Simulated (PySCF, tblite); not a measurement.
# C₆H₇ClF+: dynamics, then NMR shifts on frames, part 2 of 2

tblite 0.8.0 and PySCF 2.14.0. Atoms count from 0.

## Step 5: Shielding tensors: 625 fs, PBE0/pcSseg-1

What the job is given:

```
{"job": {"kind": "nmr", "xc": "PBE0", "basis": "pcSseg-1", "pop": false}, "charge": 1, "multiplicity": 1}
C     -1.702100     1.338500    -0.060800
C     -0.748000     0.247200     0.332400
Cl    -1.645800    -1.185800     1.014700
C      0.087700    -0.323800    -0.808300
C      1.442800    -0.367700    -0.277900
C      1.516300     0.130000     0.973700
C      0.259900     0.487000     1.361200
F     -0.151800     0.888600     2.512900
H     -2.264300     1.826200     0.743800
H     -2.344300     0.937500    -0.854400
H     -1.148900     2.080500    -0.602500
H     -0.270000    -1.271900    -1.197600
H      0.044300     0.370300    -1.706500
H      2.220300    -0.881800    -0.821500
H      2.373300     0.223400     1.596300
```

With the program's defaults for keys left out, this is: GIAO PBE0/pcSseg-1 NMR shielding, non-relativistic, gas phase.

The program printed:

```text
coarse grid: 13568 points
cycle   1  E = -791.8450186990  dE =  1.741e+00  |g| = 6.157e-01  |ddm| = 3.571e+00
cycle   2  E = -791.7287350339  dE =  1.163e-01  |g| = 9.959e-01  |ddm| = 1.575e+00
cycle   3  E = -791.9310906880  dE = -2.024e-01  |g| = 9.370e-02  |ddm| = 9.150e-01
cycle   4  E = -791.9325091730  dE = -1.418e-03  |g| = 4.902e-02  |ddm| = 1.083e-01
cycle   5  E = -791.9330447060  dE = -5.355e-04  |g| = 1.127e-02  |ddm| = 4.441e-02
cycle   6  E = -791.9330690901  dE = -2.438e-05  |g| = 5.010e-03  |ddm| = 1.280e-02
cycle   7  E = -791.9330753637  dE = -6.274e-06  |g| = 9.838e-04  |ddm| = 5.655e-03
final grid: 128208 points
cycle   8  E = -791.9841500631  dE = -3.756e-05  |g| = 7.716e-03  |ddm| = 3.437e-02
cycle   9  E = -791.9841383748  dE =  1.169e-05  |g| = 1.073e-02  |ddm| = 1.604e-02
cycle  10  E = -791.9841633665  dE = -2.499e-05  |g| = 1.761e-03  |ddm| = 1.063e-02
cycle  11  E = -791.9841638866  dE = -5.200e-07  |g| = 2.833e-04  |ddm| = 1.680e-03
cycle  12  E = -791.9841639003  dE = -1.367e-08  |g| = 1.115e-04  |ddm| = 3.451e-04
cycle  13  E = -791.9841639031  dE = -2.866e-09  |g| = 3.297e-05  |ddm| = 1.407e-04
cycle  14  E = -791.9841639034  dE = -2.403e-10  |g| = 1.143e-05  |ddm| = 3.378e-05
converged SCF energy = -791.9841639034

GIAO shielding tensors (ppm)
atom      isotropic    diamagn.    paramagn.     s11        s22        s33       span
  0 C      166.426     243.665     -77.239    150.865    161.105    187.308     36.443
  1 C      117.498     253.288    -135.790    103.910    115.392    133.192     29.282
  2 Cl     541.378    1146.532    -605.153     83.826    381.435   1158.874   1075.048
  3 C      118.071     250.568    -132.497     83.560    125.394    145.259     61.699
  4 C      -47.267     255.605    -302.872   -174.112   -123.848    156.158    330.270
  5 C       59.157     255.195    -196.039      0.535     20.299    156.637    156.102
  6 C      -49.884     254.328    -304.212   -173.303    -36.306     59.956    233.260
  7 F      116.246     470.389    -354.142    -79.609    -10.747    439.096    518.706
  8 H       28.790      26.778       2.012     24.086     26.452     35.833     11.748
  9 H       28.870      27.552       1.319     24.753     26.864     34.993     10.240
 10 H       30.560      28.795       1.766     25.662     27.925     38.093     12.431
 11 H       26.927      29.337      -2.410     21.917     27.647     31.218      9.301
 12 H       26.744      28.726      -1.982     22.230     25.942     32.061      9.831
 13 H       21.214      28.778      -7.563     16.523     21.992     25.127      8.605
 14 H       24.579      28.372      -3.794     22.128     24.719     26.890      4.763
```

It took 27 s on 1 thread of AMD EPYC 7R43, shared host; peak memory 0.81 GiB.

Key values: δ C6 236.8, C4 234.2, C5 127.8, C1 69.4, H13 10.50, H14 7.14 ppm.

## Step 6: Nuclear shieldings: 800 fs, PBE0/pcSseg-1

What the job is given:

```
{"job": {"kind": "nmr", "xc": "PBE0", "basis": "pcSseg-1", "pop": false}, "charge": 1, "multiplicity": 1}
C     -1.865300     1.243900     0.446400
C     -0.853700     0.115200     0.413500
Cl    -1.505700    -1.537200     0.973200
C     -0.098400    -0.015800    -0.899400
C      1.337200     0.029200    -0.518500
C      1.482800    -0.057500     0.812200
C      0.249800     0.108400     1.366200
F      0.018700     0.372800     2.610000
H     -2.427300     1.218300     1.392200
H     -2.605200     1.185700    -0.327600
H     -1.424800     2.212000     0.376600
H     -0.367900    -0.952500    -1.378900
H     -0.180700     0.850700    -1.584700
H      2.218800     0.007900    -1.217000
H      2.369700    -0.174200     1.433200
```

With the program's defaults for keys left out, this is: GIAO PBE0/pcSseg-1 NMR shielding, non-relativistic, gas phase.

The program printed:

```text
coarse grid: 13568 points
cycle   1  E = -791.8378112701  dE =  1.672e+00  |g| = 6.246e-01  |ddm| = 3.553e+00
cycle   2  E = -791.7151988908  dE =  1.226e-01  |g| = 1.015e+00  |ddm| = 1.560e+00
cycle   3  E = -791.9252361926  dE = -2.100e-01  |g| = 9.769e-02  |ddm| = 9.150e-01
cycle   4  E = -791.9268378483  dE = -1.602e-03  |g| = 4.708e-02  |ddm| = 1.113e-01
cycle   5  E = -791.9273346081  dE = -4.968e-04  |g| = 8.564e-03  |ddm| = 4.350e-02
cycle   6  E = -791.9273473343  dE = -1.273e-05  |g| = 4.172e-03  |ddm| = 9.584e-03
cycle   7  E = -791.9273517586  dE = -4.424e-06  |g| = 8.991e-04  |ddm| = 4.581e-03
final grid: 128208 points
cycle   8  E = -791.9803951048  dE = -4.137e-05  |g| = 8.148e-03  |ddm| = 3.890e-02
cycle   9  E = -791.9803791143  dE =  1.599e-05  |g| = 1.190e-02  |ddm| = 1.743e-02
cycle  10  E = -791.9804098352  dE = -3.072e-05  |g| = 1.759e-03  |ddm| = 1.150e-02
cycle  11  E = -791.9804103963  dE = -5.611e-07  |g| = 2.822e-04  |ddm| = 1.713e-03
cycle  12  E = -791.9804104115  dE = -1.521e-08  |g| = 1.244e-04  |ddm| = 3.304e-04
cycle  13  E = -791.9804104152  dE = -3.681e-09  |g| = 3.438e-05  |ddm| = 1.310e-04
cycle  14  E = -791.9804104154  dE = -2.588e-10  |g| = 1.062e-05  |ddm| = 3.662e-05
converged SCF energy = -791.9804104154

GIAO shielding tensors (ppm)
atom      isotropic    diamagn.    paramagn.     s11        s22        s33       span
  0 C      168.629     240.285     -71.656    146.763    165.802    193.323     46.560
  1 C      111.679     252.710    -141.031     74.898    115.367    144.773     69.875
  2 Cl     555.259    1146.000    -590.741     83.522    577.583   1004.672    921.150
  3 C      124.972     247.983    -123.011    105.148    124.590    145.179     40.031
  4 C      -42.942     256.987    -299.929   -178.231   -100.063    149.468    327.699
  5 C       56.624     256.511    -199.887    -11.896     27.574    154.196    166.092
  6 C      -37.804     255.102    -292.906   -138.553    -31.221     56.362    194.916
  7 F      132.043     470.944    -338.901    -49.126     27.434    417.821    466.947
  8 H       28.934      26.467       2.468     23.974     27.145     35.684     11.710
  9 H       29.140      26.956       2.184     25.039     26.640     35.741     10.702
 10 H       30.562      27.600       2.961     25.859     27.045     38.781     12.923
 11 H       27.441      28.149      -0.708     22.060     27.588     32.676     10.616
 12 H       27.256      28.824      -1.568     22.211     26.690     32.865     10.654
 13 H       20.874      27.519      -6.645     18.004     21.106     23.513      5.509
 14 H       23.989      28.146      -4.158     21.620     24.317     26.030      4.409
```

It took 32 s on 1 thread of AMD EPYC 7R43, shared host; peak memory 0.82 GiB.

In short: δ C4 229.9, C6 224.7, C5 130.3, C1 75.2, H13 10.84, H14 7.73 ppm.

## Step 7: NMR shieldings: 1000 fs, PBE0/pcSseg-1

What the job is given:

```
{"job": {"kind": "nmr", "xc": "PBE0", "basis": "pcSseg-1", "pop": false}, "charge": 1, "multiplicity": 1}
C     -1.913400     1.054800     0.896600
C     -0.705000     0.333300     0.448100
Cl    -0.979500    -1.533600     0.808900
C     -0.041900     0.478000    -0.866900
C      1.329500    -0.014200    -0.671100
C      1.598700    -0.269400     0.607200
C      0.332300    -0.058700     1.332200
F      0.252900     0.002200     2.648200
H     -2.462600     0.540600     1.675600
H     -2.596900     1.228900     0.075000
H     -1.580300     2.013500     1.317000
H     -0.574500    -0.043300    -1.677400
H     -0.185000     1.529700    -1.099600
H      2.026600    -0.145300    -1.480300
H      2.519200    -0.523800     1.027900
```

Method: GIAO PBE0/pcSseg-1 NMR shielding, non-relativistic, gas phase.

The program printed:

```text
coarse grid: 13568 points
cycle   1  E = -791.8181870794  dE =  1.790e+00  |g| = 6.687e-01  |ddm| = 3.645e+00
cycle   2  E = -791.6588349270  dE =  1.594e-01  |g| = 1.136e+00  |ddm| = 1.840e+00
cycle   3  E = -791.9141597829  dE = -2.553e-01  |g| = 9.195e-02  |ddm| = 1.069e+00
cycle   4  E = -791.9154740887  dE = -1.314e-03  |g| = 5.071e-02  |ddm| = 1.149e-01
cycle   5  E = -791.9160786603  dE = -6.046e-04  |g| = 1.143e-02  |ddm| = 5.038e-02
cycle   6  E = -791.9161048155  dE = -2.616e-05  |g| = 3.947e-03  |ddm| = 1.190e-02
cycle   7  E = -791.9161081818  dE = -3.366e-06  |g| = 9.516e-04  |ddm| = 4.871e-03
final grid: 128208 points
cycle   8  E = -791.9677198926  dE = -4.125e-05  |g| = 7.751e-03  |ddm| = 3.646e-02
cycle   9  E = -791.9677076538  dE =  1.224e-05  |g| = 1.066e-02  |ddm| = 1.775e-02
cycle  10  E = -791.9677338474  dE = -2.619e-05  |g| = 1.798e-03  |ddm| = 1.150e-02
cycle  11  E = -791.9677344749  dE = -6.274e-07  |g| = 2.711e-04  |ddm| = 1.795e-03
cycle  12  E = -791.9677344911  dE = -1.626e-08  |g| = 9.354e-05  |ddm| = 2.794e-04
cycle  13  E = -791.9677344928  dE = -1.669e-09  |g| = 2.684e-05  |ddm| = 1.098e-04
cycle  14  E = -791.9677344929  dE = -1.212e-10  |g| = 8.368e-06  |ddm| = 3.116e-05
converged SCF energy = -791.9677344929

GIAO shielding tensors (ppm)
atom      isotropic    diamagn.    paramagn.     s11        s22        s33       span
  0 C      169.541     240.055     -70.513    146.150    172.167    190.306     44.156
  1 C       90.355     261.395    -171.040     15.690    103.155    152.221    136.531
  2 Cl     396.279    1146.820    -750.541   -372.122    655.746    905.212   1277.333
  3 C      138.937     244.885    -105.948    126.369    129.614    160.829     34.459
  4 C       12.810     253.074    -240.265   -116.538     -6.948    161.916    278.454
  5 C       50.766     253.458    -202.692    -48.989     60.252    141.034    190.023
  6 C        5.159     251.268    -246.108    -29.082     -6.767     51.327     80.409
  7 F      224.077     470.010    -245.933     61.605    212.574    398.053    336.448
  8 H       28.915      27.111       1.803     23.586     27.967     35.192     11.606
  9 H       28.525      26.624       1.902     23.950     26.685     34.941     10.991
 10 H       29.093      25.698       3.395     24.360     25.845     37.073     12.713
 11 H       27.278      27.476      -0.198     22.858     26.121     32.854      9.996
 12 H       27.723      28.626      -0.902     22.851     26.464     33.856     11.005
 13 H       23.603      28.330      -4.727     22.483     23.108     25.219      2.736
 14 H       24.612      29.974      -5.362     22.737     24.970     26.128      3.391
```

Run time: 29 s. Hardware: 1 thread of AMD EPYC 7R43, shared host; peak memory 0.82 GiB.

In short: δ C6 181.8, C4 174.1, C5 136.2, C1 96.6, H13 8.11, H14 7.11 ppm.

## Step 8: Run by run: NMR shifts

Shifts (ppm) of some atoms, chosen among heavy atoms and hydrogens apart, with basis size and wall time:

```csv
frame,C4,C6,C1,H13,H11,Cl2,F7,functions,time
250 fs,239.6,235.3,81.2,10.94,3.67,453,36.4,178,23 s
425 fs,189.0,203.3,97.9,8.75,5.59,532,-16.9,178,23 s
625 fs,234.2,236.8,69.4,10.50,4.79,408,54.7,178,27 s
800 fs,229.9,224.7,75.2,10.84,4.28,395,38.9,178,32 s
1000 fs,174.1,181.8,96.6,8.11,4.44,553,-53.1,178,29 s
```

## Step 9: Outcome

The summary covers parts 1 to 2.

| quantity | value |
| --- | --- |
| thermostat | 200 K |
| mean temperature, second half | 210 K |
| mean potential energy above the minimum | 0.35 eV |
| ¹³C shifts against TMS (PBE0/pcSseg-1, 250 fs) | 239.6, 235.3, 136.9, 81.2, 59.8, 20.4 ppm |
| ¹H shifts against TMS (PBE0/pcSseg-1, 250 fs) | 10.94, 8.27, 4.33, 3.67, 3.65, 2.58, 1.90 ppm |
| ³⁵Cl shifts against HCl (PBE0/pcSseg-1, 250 fs) | 453 ppm |
| ¹⁹F shifts against CFCl3 (PBE0/pcSseg-1, 250 fs) | 36.4 ppm |
| range of the shift of Cl2 | 395 to 553 ppm |

In the second half the potential energy averages 0.35 eV above the minimum; equipartition over 39 harmonic modes at 200 K would give 0.34 eV. With 15 atoms the temperature swings widely (100 to 340 K). Bonds broke or formed during the run. Shifts at one fixed geometry are not the observed spectrum, which averages over the motion. In the first frame run (250 fs): The widest tensor belongs to Cl2: span 991 ppm, with a paramagnetic part of -650 ppm. Across the 5 runs the shift of Cl2 moves most, between 395 (800 fs) and 553 ppm (1000 fs).
